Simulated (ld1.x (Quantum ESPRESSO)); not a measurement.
# Pseudopotential generation for As: RRKJ, LDA (PW92)

Task: generate the file, and judge it by its errors in other configurations, its logarithmic derivatives, its ghosts and its cutoff.

The numbers are computed with ld1.x (Quantum ESPRESSO) 7.5 (LDA (PW92), scalar-relativistic, spin-unpolarised reference atom).

## 1. The atom and the settings

The settings as typed:

| Item | Value |
| --- | --- |
| element | arsenic (As, Z = 33) |
| type | norm-conserving RRKJ (Kleinman–Bylander form) |
| frozen core | [Ar] |
| valence charge | 15 |
| reference configuration | 3d10 4s2 4p3 |
| partial waves | 4p (bound): rc 1.35 bohr; 3d (bound): rc 0.90 bohr; 4s (bound): rc 1.25 bohr |
| local potential | the s channel |
| core correction | Bessel-smoothed model core inside 0.75 bohr |

The nodes and maxima of the atom's own shells, from an earlier all-electron run, set the scale for the radii.

All-electron outer shells of the reference configuration (LDA (PW92), scalar-relativistic, ld1.x):

```
shell  level (eV)  outermost node (bohr)  outermost maximum (bohr)
   3s     -189.50                   0.25                      0.52
   3p     -133.42                   0.22                      0.52
   3d      -40.90                      –                      0.47
   4s      -14.70                   0.73                      1.61
   4p       -5.34                   0.78                      1.97
```

## 2. The generation run

As.in reads:

```
 &input
   title='As', zed=33., rel=1, dft='PW', iswitch=3,
   config='[Ar] 3d10 4s2 4p3',
   nld=3, rlderiv=1.50, eminld=-5.0, emaxld=5.0, deld=0.02
 /
 &inputp
   pseudotype=2, tm=.false., lloc=0,
   nlcc=.true., new_core_ps=.true., rcore=0.75,
   file_pseudopw='As.UPF', file_wfcaegen='ae.wfc', file_wfcncgen='nc.wfc', file_beta='beta', file_chi='chi'
 /
3
4P  2  1   3.00   0.00  1.35  1.35  0.0
3D  3  2  10.00   0.00  0.90  0.90  0.0
4S  1  0   2.00   0.00  1.25  1.25  0.0
 &test
   configts(1)='3d10 4s2 4p3'
 /
```

The run is started by

```console
ld1.x < As.in > As.out
```

The output, As.out (without the banner and most projector matrices):

```text
     Program LD1 v.7.5
     --------------------------- All-electron run ----------------------------

     As
     scalar relativistic calculation

     atomic number is 33.00
     dft =PW   lsd =0 sic =0 latt =0  beta=0.20 tr2=1.0E-14
     Exchange-correlation= PW
                           (   1   4   0   0   0   0   0)
     mesh =1209 r(mesh) =  99.83237 a.u. xmin = -7.00 dx = 0.01250
     1 Ry =  13.60569312 eV, c = 137.03599908

     n l     nl                  e(Ry)          e(Ha)          e(eV)
     1 0     1S 1( 2.00)      -859.8444      -429.9222    -11698.7787
     2 0     2S 1( 2.00)      -109.0968       -54.5484     -1484.3377
     2 1     2P 1( 6.00)       -95.7668       -47.8834     -1302.9739
     3 0     3S 1( 2.00)       -13.9280        -6.9640      -189.5007
     3 1     3P 1( 6.00)        -9.8059        -4.9030      -133.4164
     3 2     3D 1(10.00)        -3.0059        -1.5029       -40.8973
     4 0     4S 1( 2.00)        -1.0804        -0.5402       -14.6997
     4 1     4P 1( 3.00)        -0.3926        -0.1963        -5.3417

     final scf error:  8.4E-15 reached in  28 iterations

     Etot =   -4515.506591 Ry,   -2257.753296 Ha,  -61436.596975 eV

     Ekin =    4600.761606 Ry,    2300.380803 Ha,   62596.550547 eV
     Encl =  -10890.465800 Ry,   -5445.232900 Ha, -148172.335639 eV
     Eh   =    1935.208010 Ry,     967.604005 Ha,   26329.846312 eV
     Exc  =    -161.010408 Ry,     -80.505204 Ha,   -2190.658194 eV

     normalization and overlap integrals

     s(1S/1S) =  1.000000  <r> =   0.0456  <r2> =    0.0028  r(max) =   0.0299
     s(2S/2S) =  1.000000  <r> =   0.2031  <r2> =    0.0486  r(max) =   0.1701
     s(2P/2P) =  1.000000  <r> =   0.1774  <r2> =    0.0385  r(max) =   0.1358
     s(3S/3S) =  1.000000  <r> =   0.5995  <r2> =    0.4144  r(max) =   0.5239
     s(3P/3P) =  1.000000  <r> =   0.6180  <r2> =    0.4492  r(max) =   0.5239
     s(3D/3D) =  1.000000  <r> =   0.6789  <r2> =    0.5836  r(max) =   0.4740
     s(4S/4S) =  1.000000  <r> =   1.9312  <r2> =    4.3044  r(max) =   1.6136
     s(4P/4P) =  1.000000  <r> =   2.5450  <r2> =    7.6987  r(max) =   1.9709

     ------------------------ End of All-electron run ------------------------

     --------------------- Generating NC pseudopotential ---------------------

      Generating local pot.: lloc=0, matching radius rcloc =   1.2500

      Computing core charge for nlcc:

       r > 0.75 : true rho core
      Core charge pseudized with two Bessel functions
      Integrated core pseudo-charge :  10.57

      Wfc   4P  rcut= 1.355  Estimated cut-off energy=       91.55 Ry
      This function has    0 nodes for 0 < r <    1.355

      Wfc   3D  rcut= 0.908  Estimated cut-off energy=      284.78 Ry
      This function has    0 nodes for 0 < r <    0.908

     ------------------- End of pseudopotential generation -------------------

     [... the all-electron block is printed once more ...]


     Computing logarithmic derivative in   1.50646

       Warning: n=3, l=2 expected 0 nodes, found 1
       Setting wfc to zero for this iteration
       (This warning will only be printed once per wavefunction)

     Computing logarithmic derivative in   1.50646
     Computing the partial wave expansion
       no projector for channel:   0
     R is outside the sphere for l=    1 j= 0.00
     R is outside the sphere for l=    2 j= 0.00

     ---------------------- Testing the pseudopotential ----------------------

     As
     scalar relativistic calculation

     atomic number is 33.00   valence charge is 15.00
     dft =PW   lsd =0 sic =0 latt =0  beta=0.20 tr2=1.0E-14
     mesh =1209 r(mesh) =  99.83237 xmin = -7.00 dx = 0.01250

     n l     nl             e AE (Ry)        e PS (Ry)    De AE-PS (Ry)
     3 2     3D   1(10.00)       -3.00590       -3.00590        0.00001
     1 0     4S   1( 2.00)       -1.08040       -1.08040       -0.00001
     2 1     4P   1( 3.00)       -0.39261       -0.39260       -0.00000

     eps = 4.9E-15  iter = 10

     Etot =   -4515.506591 Ry,   -2257.753296 Ha,  -61436.596975 eV
     Etotps =  -249.551136 Ry,    -124.775568 Ha,   -3395.316173 eV

     Ekin =     275.670717 Ry,     137.835359 Ha,    3750.691179 eV
     Encl =    -355.325496 Ry,    -177.662748 Ha,   -4834.449661 eV
     Ehrt =     192.384131 Ry,      96.192065 Ha,    2617.519448 eV
     Ecxc =     -63.851749 Ry,     -31.925875 Ha,    -868.747302 eV
     (Ecc =     -27.952699 Ry,     -13.976349 Ha,    -380.315841 eV)
     Epseu=    -298.428739 Ry,    -149.214369 Ha,   -4060.329836 eV

     ---------------------- End of pseudopotential test ----------------------
```

Run time: 3.7 s. Hardware: 1 thread of Intel Xeon 6975P-C, shared host. This counts the later configuration tests of the new file too.

All-electron and pseudo partial waves u(r) = r·R(r), from the program's wave files:

| r (bohr) | 3d AE | 3d PS | 4p AE | 4p PS |
| --- | --- | --- | --- | --- |
| 0.068 | 0.0814 | 0.0147 | 0.1431 | 0.0051 |
| 0.135 | 0.3412 | 0.1061 | 0.1539 | 0.0195 |
| 0.202 | 0.6482 | 0.3098 | 0.0317 | 0.0412 |
| 0.270 | 0.9083 | 0.6085 | -0.1146 | 0.0679 |
| 0.338 | 1.0828 | 0.9285 | -0.2230 | 0.0961 |
| 0.405 | 1.1739 | 1.1826 | -0.2766 | 0.1226 |
| 0.473 | 1.2015 | 1.3223 | -0.2819 | 0.1461 |
| 0.540 | 1.1834 | 1.3352 | -0.2504 | 0.1651 |
| 0.608 | 1.1354 | 1.2561 | -0.1933 | 0.1808 |
| 0.675 | 1.0706 | 1.1382 | -0.1221 | 0.1943 |
| 0.742 | 0.9969 | 1.0219 | -0.0435 | 0.2082 |
| 0.810 | 0.9185 | 0.9231 | 0.0385 | 0.2253 |
| 0.878 | 0.8402 | 0.8403 | 0.1190 | 0.2478 |
| 0.945 | 0.7655 | 0.7655 | 0.1947 | 0.2764 |
| 1.013 | 0.6935 | 0.6935 | 0.2661 | 0.3122 |
| 1.080 | 0.6271 | 0.6271 | 0.3304 | 0.3531 |
| 1.148 | 0.5647 | 0.5647 | 0.3892 | 0.3980 |
| 1.215 | 0.5082 | 0.5082 | 0.4407 | 0.4431 |
| 1.283 | 0.4558 | 0.4558 | 0.4865 | 0.4867 |
| 1.350 | 0.4089 | 0.4089 | 0.5255 | 0.5255 |
| 1.418 | 0.3658 | 0.3658 | 0.5593 | 0.5593 |
| 1.485 | 0.3274 | 0.3274 | 0.5873 | 0.5873 |
| 1.553 | 0.2923 | 0.2923 | 0.6107 | 0.6107 |
| 1.620 | 0.2612 | 0.2612 | 0.6292 | 0.6292 |
| 1.688 | 0.2329 | 0.2329 | 0.6438 | 0.6438 |
| 1.755 | 0.2079 | 0.2079 | 0.6545 | 0.6545 |

## 3. Configuration tests

As.test.in reads:

```
 &input
   title='As', zed=33., rel=1, dft='PW', iswitch=2,
   config='[Ar] 3d10 4s2 4p3'
 /
 &test
   file_pseudo='As.UPF', nconf=10,
   configts(1)='3d10 4s2 4p3',
   configts(2)='3d10 4s2 4p2',
   configts(3)='3d10 4s2 4p1',
   configts(4)='3d10 4s2 4p0',
   configts(5)='3d10 4s1 4p0',
   configts(6)='3d10 4s0 4p5',
   configts(7)='3d10 4s1 4p3',
   configts(8)='3d10 4s2 4p2.5',
   configts(9)='3d10 4s2 4p3', lsdts(9)=1,
   configts(10)='3d10 4s2 4p2', lsdts(10)=1
 /
```

The run is started by

```console
ld1.x < As.test.in > As.test.out
```

As.test.out, the pseudopotential blocks, each with the warnings that came before it:

```text
     Warning: n=3, l=2 expected 0 nodes, found 1
     ---------------------- Testing the pseudopotential ----------------------

     As
     scalar relativistic calculation

     atomic number is 33.00   valence charge is 15.00
     dft =PW   lsd =0 sic =0 latt =0  beta=0.20 tr2=1.0E-14
     mesh =1209 r(mesh) =  99.83237 xmin = -7.00 dx = 0.01250

     n l     nl             e AE (Ry)        e PS (Ry)    De AE-PS (Ry)
     3 2     3D   1(10.00)       -3.00590       -3.00590        0.00001
     1 0     4S   1( 2.00)       -1.08040       -1.08040       -0.00000
     2 1     4P   1( 3.00)       -0.39261       -0.39260       -0.00000

     eps = 8.8E-15  iter = 24

     Etot =   -4515.506591 Ry,   -2257.753296 Ha,  -61436.596975 eV
     Etotps =  -249.551139 Ry,    -124.775569 Ha,   -3395.316210 eV

     Ekin =     275.670715 Ry,     137.835358 Ha,    3750.691157 eV
     Encl =    -355.325497 Ry,    -177.662748 Ha,   -4834.449665 eV
     Ehrt =     192.384131 Ry,      96.192066 Ha,    2617.519451 eV
     Ecxc =     -63.851749 Ry,     -31.925875 Ha,    -868.747303 eV
     (Ecc =     -27.952699 Ry,     -13.976349 Ha,    -380.315841 eV)
     Epseu=    -298.428740 Ry,    -149.214370 Ha,   -4060.329849 eV

     ---------------------- End of pseudopotential test ----------------------

     ---------------------- Testing the pseudopotential ----------------------

     As
     [...]
     n l     nl             e AE (Ry)        e PS (Ry)    De AE-PS (Ry)
     3 2     3D   1(10.00)       -3.72493       -3.72394       -0.00098
     1 0     4S   1( 2.00)       -1.73489       -1.73530        0.00041
     2 1     4P   1( 2.00)       -0.99511       -0.99529        0.00018

     eps = 4.2E-15  iter = 19

     Etot =   -4514.821617 Ry,   -2257.410809 Ha,  -61427.277426 eV
     Etotps =  -248.865954 Ry,    -124.432977 Ha,   -3385.993804 eV
     dEtot_ae =       0.684974 Ry
     dEtot_ps =       0.685184 Ry,   Delta E=      -0.000210 Ry

     [...]
     ---------------------- End of pseudopotential test ----------------------

     ---------------------- Testing the pseudopotential ----------------------

     As
     [...]
     n l     nl             e AE (Ry)        e PS (Ry)    De AE-PS (Ry)
     3 2     3D   1(10.00)       -4.57566       -4.56973       -0.00593  !
     1 0     4S   1( 2.00)       -2.48239       -2.48291        0.00052
     2 1     4P   1( 1.00)       -1.68699       -1.68676       -0.00023

     eps = 7.4E-15  iter = 14

     Etot =   -4513.487081 Ry,   -2256.743541 Ha,  -61409.120143 eV
     Etotps =  -247.531144 Ry,    -123.765572 Ha,   -3367.832782 eV
     dEtot_ae =       2.019510 Ry
     dEtot_ps =       2.019995 Ry,   Delta E=      -0.000485 Ry

     [...]
     ---------------------- End of pseudopotential test ----------------------

     ---------------------- Testing the pseudopotential ----------------------

     As
     [...]
     n l     nl             e AE (Ry)        e PS (Ry)    De AE-PS (Ry)
     3 2     3D   1(10.00)       -5.53273       -5.51414       -0.01858  !
     1 0     4S   1( 2.00)       -3.29720       -3.29640       -0.00079
     2 1     4P   1( 0.00)       -2.44372       -2.44090       -0.00281

     eps = 3.8E-15  iter = 12

     Etot =   -4511.426503 Ry,   -2255.713252 Ha,  -61381.084547 eV
     Etotps =  -245.471497 Ry,    -122.735749 Ha,   -3339.809859 eV
     dEtot_ae =       4.080088 Ry
     dEtot_ps =       4.079642 Ry,   Delta E=       0.000447 Ry

     [...]
     ---------------------- End of pseudopotential test ----------------------

     ---------------------- Testing the pseudopotential ----------------------

     As
     [...]
     n l     nl             e AE (Ry)        e PS (Ry)    De AE-PS (Ry)
     3 2     3D   1(10.00)       -6.68701       -6.66755       -0.01946  !
     1 0     4S   1( 1.00)       -4.22194       -4.22385        0.00191
     2 1     4P   1( 0.00)       -3.30313       -3.29728       -0.00586  !

     eps = 1.5E-17  iter = 12

     Etot =   -4507.669853 Ry,   -2253.834927 Ha,  -61329.972725 eV
     Etotps =  -241.714218 Ry,    -120.857109 Ha,   -3288.689475 eV
     dEtot_ae =       7.836738 Ry
     dEtot_ps =       7.836920 Ry,   Delta E=      -0.000183 Ry

     [...]
     ---------------------- End of pseudopotential test ----------------------

     ---------------------- Testing the pseudopotential ----------------------

     As
     [...]
     n l     nl             e AE (Ry)        e PS (Ry)    De AE-PS (Ry)
     3 2     3D   1(10.00)       -3.23877       -3.25253        0.01377  !
     1 0     4S   1( 0.00)       -1.20522       -1.20710        0.00188
     2 1     4P   1( 5.00)       -0.48204       -0.48274        0.00070

     eps = 8.2E-15  iter = 23

     Etot =   -4514.094598 Ry,   -2257.047299 Ha,  -61417.385823 eV
     Etotps =  -248.138115 Ry,    -124.069058 Ha,   -3376.091049 eV
     dEtot_ae =       1.411994 Ry
     dEtot_ps =       1.413023 Ry,   Delta E=      -0.001030 Ry

     [...]
     ---------------------- End of pseudopotential test ----------------------

     ---------------------- Testing the pseudopotential ----------------------

     As
     [...]
     n l     nl             e AE (Ry)        e PS (Ry)    De AE-PS (Ry)
     3 2     3D   1(10.00)       -3.84558       -3.85177        0.00619  !
     1 0     4S   1( 1.00)       -1.80179       -1.80339        0.00160
     2 1     4P   1( 3.00)       -1.04747       -1.04816        0.00069

     eps = 2.1E-15  iter = 19

     Etot =   -4514.074539 Ry,   -2257.037269 Ha,  -61417.112910 eV
     Etotps =  -248.118300 Ry,    -124.059150 Ha,   -3375.821445 eV
     dEtot_ae =       1.432052 Ry
     dEtot_ps =       1.432839 Ry,   Delta E=      -0.000786 Ry

     [...]
     ---------------------- End of pseudopotential test ----------------------

     ---------------------- Testing the pseudopotential ----------------------

     As
     [...]
     n l     nl             e AE (Ry)        e PS (Ry)    De AE-PS (Ry)
     3 2     3D   1(10.00)       -3.34662       -3.34644       -0.00018
     1 0     4S   1( 2.00)       -1.39381       -1.39400        0.00019
     2 1     4P   1( 2.50)       -0.68071       -0.68081        0.00010

     eps = 7.9E-15  iter = 21

     Etot =   -4515.239515 Ry,   -2257.619757 Ha,  -61432.963214 eV
     Etotps =  -249.283991 Ry,    -124.641995 Ha,   -3391.681480 eV
     dEtot_ae =       0.267077 Ry
     dEtot_ps =       0.267148 Ry,   Delta E=      -0.000071 Ry

     [...]
     ---------------------- End of pseudopotential test ----------------------

     ---------------------- Testing the pseudopotential ----------------------

     As
     [...]
     n l     nl             e AE (Ry)        e PS (Ry)    De AE-PS (Ry)
     3 2     3D   1( 5.00)       -2.99174       -2.98944       -0.00229
     1 0     4S   1( 1.00)       -1.12645       -1.12621       -0.00024
     2 1     4P   1( 3.00)       -0.43773       -0.43756       -0.00017
     3 2     3D   2( 5.00)       -2.96990       -2.96925       -0.00065
     1 0     4S   2( 1.00)       -0.97930       -0.97891       -0.00040
     2 1     4P   2( 0.00)       -0.29795       -0.29771       -0.00023

     eps = 9.2E-15  iter = 23

     Etot =   -4515.609828 Ry,   -2257.804914 Ha,  -61438.001577 eV
     Etotps =  -249.654448 Ry,    -124.827224 Ha,   -3396.721805 eV
     dEtot_ae =      -0.103236 Ry
     dEtot_ps =      -0.103309 Ry,   Delta E=       0.000073 Ry

     [...]
     ---------------------- End of pseudopotential test ----------------------

     ---------------------- Testing the pseudopotential ----------------------

     As
     [...]
     n l     nl             e AE (Ry)        e PS (Ry)    De AE-PS (Ry)
     3 2     3D   1( 5.00)       -3.72359       -3.72077       -0.00282
     1 0     4S   1( 1.00)       -1.78041       -1.78062        0.00021
     2 1     4P   1( 2.00)       -1.04001       -1.04014        0.00014
     3 2     3D   2( 5.00)       -3.70589       -3.70464       -0.00125
     1 0     4S   2( 1.00)       -1.66289       -1.66293        0.00004
     2 1     4P   2( 0.00)       -0.92408       -0.92386       -0.00022

     eps = 2.1E-15  iter = 19

     Etot =   -4514.878708 Ry,   -2257.439354 Ha,  -61428.054186 eV
     Etotps =  -248.923227 Ry,    -124.461613 Ha,   -3386.773034 eV
     dEtot_ae =       0.627883 Ry
     dEtot_ps =       0.627912 Ry,   Delta E=      -0.000028 Ry

     [...]
     ---------------------- End of pseudopotential test ----------------------
```

The tests as a table, with energies relative to 3d10 4s2 4p3. Spin-polarised rows fill open shells by Hund's rule and count from the unpolarised reference. The frozen-core shift comes from a second all-electron run, not shown, with the core orbitals held at their reference shape; it is that run's ΔE less the relaxed one.

```csv
valence configuration,charge,ΔE all-electron (eV),error AE − PS (meV),frozen-core shift (meV)
3d10 4s2 4p2,+1,9.320,-2.9,+1.1
3d10 4s2 4p1,+2,27.477,-6.6,+3.7
3d10 4s2 4p0,+3,55.512,+6.1,+10
3d10 4s1 4p0,+4,106.624,-2.5,+28
3d10 4s0 4p5,0,19.211,-14,+1.7
3d10 4s1 4p3,+1,19.484,-11,+1.9
3d10 4s2 4p2.5,+0.5,3.634,-1.0,+0.4
3d10 4s2 4p3 (spin-polarised),0,-1.405,+1.0,+0.6
3d10 4s2 4p2 (spin-polarised),+1,8.543,-0.4,+1.5
```

## 4. Does it scatter like the atom?

Taken from the files of the generation run. The phase is arctan(r·u′/u) with u = r·R, unwrapped, with energies in Ry. A pole is an energy at which the radial function vanishes at the test radius. The pseudo phase is shifted by a multiple of π to meet the all-electron one at the reference energy. Levels narrower than the energy grid can be missing from the poles. The last column is the largest difference on the grid between −1 and +1 Ry.

| channel | radius (bohr) | reference (Ry) | poles AE | poles PS | window around the reference with phases within 0.05 rad (Ry) | largest difference near zero (rad) |
| --- | --- | --- | --- | --- | --- | --- |
| s | 1.51 | -1.08 | none | 4.41 | below 1.7 | 0.040 |
| p | 1.51 | -0.39 | none | none | -4.3 to 1.2 | 0.038 |
| d | 1.51 | -3.01 | -2.61 | -2.59 | -3.3 to -0.5 | 0.106 |

Phases (rad) along the scan:

```
E (Ry)    d AE    d PS    s AE    s PS
 -5.00   1.215   1.232   1.172   1.160
 -4.48   1.159   1.180   1.135   1.124
 -3.96   1.034   1.065   1.089   1.078
 -3.44   0.471   0.526   1.030   1.020
 -2.92  -1.329  -1.328   0.951   0.942
 -2.40  -1.646  -1.632   0.841   0.834
 -1.88  -1.747  -1.724   0.683   0.679
 -1.36  -1.805  -1.774   0.451   0.450
 -0.84  -1.851  -1.809   0.124   0.123
 -0.32  -1.893  -1.840  -0.265  -0.274
  0.20  -1.938  -1.868  -0.618  -0.641
  0.72  -1.989  -1.897  -0.878  -0.913
  1.24  -2.051  -1.928  -1.056  -1.100
  1.76  -2.130  -1.962  -1.179  -1.230
  2.28  -2.238  -2.002  -1.267  -1.325
  2.80  -2.390  -2.048  -1.332  -1.400
  3.32  -2.615  -2.104  -1.383  -1.461
  3.84  -2.939  -2.174  -1.423  -1.515
  4.36  -3.337  -2.263  -1.457  -1.566
  4.88  -3.710  -2.379  -1.485  -1.620
```

## 5. Cutoff and ghost test in a Bessel basis

This step uses the generator's waves and projectors in a separate script. Basis: spherical Bessel functions vanishing at 20 bohr, q² up to the cutoff; potential fixed at the reference.

All-electron valence levels (Ry): 4p -0.3926, 3d -3.0059, 4s -1.0804. The lowest levels of each channel (Ry) by cutoff; the last column sums, over occupied levels, occupation times the distance from the level at 400 Ry. A positive value at high cutoff is not a bound level.

```csv
cutoff (Ry),p #1,p #2,d #1,s #1,f #1,Σ f·Δε (mRy)
8,-0.3641,0.0302,0.0616,-0.9776,0.1138,30966.6
18,-0.3974,0.0289,0.0615,-1.0249,0.1138,30799.6
35,-3.3218,-0.3417,0.0615,-1.0602,0.1138,30867.0
55,-5.9413,-0.3889,0.0609,-1.0757,0.1138,30688.8
90,-6.0385,-0.3925,-0.6529,-1.0793,0.1138,23532.5
140,-6.1605,-0.3926,-2.7166,-1.0800,0.1138,2893.7
230,-6.2001,-0.3926,-3.0050,-1.0803,0.1138,9.4
400,-6.2167,-0.3926,-3.0059,-1.0804,0.1138,0.0
```

The sum stays within 10 mRy from 230 Ry and within 1 mRy only somewhere over 300 Ry. The sum leaves out empty levels, which can need more. Ghost test: ghost state, bound below the all-electron valence or empty levels of the same l: p at -84.6 eV.

## 6. Results

| quantity | value |
| --- | --- |
| cutoffs for 10 and 1 mRy, occupied levels | 230 Ry and over 300 Ry |
| bound ghosts | p at -84.58 eV |
| largest test error (AE − PS), unpolarised tests | -14 meV, for 3d10 4s0 4p5 |
| largest phase difference near zero energy, channels read | 0.106 rad |

In words: A bound ghost (p) makes it unfit for use: electrons can fall into a state that the atom doesn't have. By total energies transferability is good: the largest error is 14 meV on 19.2 eV, for 3d10 4s0 4p5. Atomic tests can pass in spite of a ghost, since they solve only for the levels asked. Freezing the core alone would shift it much less, so the error comes from the pseudisation. The potential is very hard: the looser tolerance needs 230 Ry. The tighter tolerance needs over 300 Ry, and converged work needs a cutoff nearer that. The slowest occupied level is 3d: taken alone it needs 230 Ry to come within 1 mRy, against 100 Ry for 4s. Near zero energy the largest phase difference among the channels read is 0.11 rad, in the d channel. These are tests on the free atom; a crystal test is still owed.
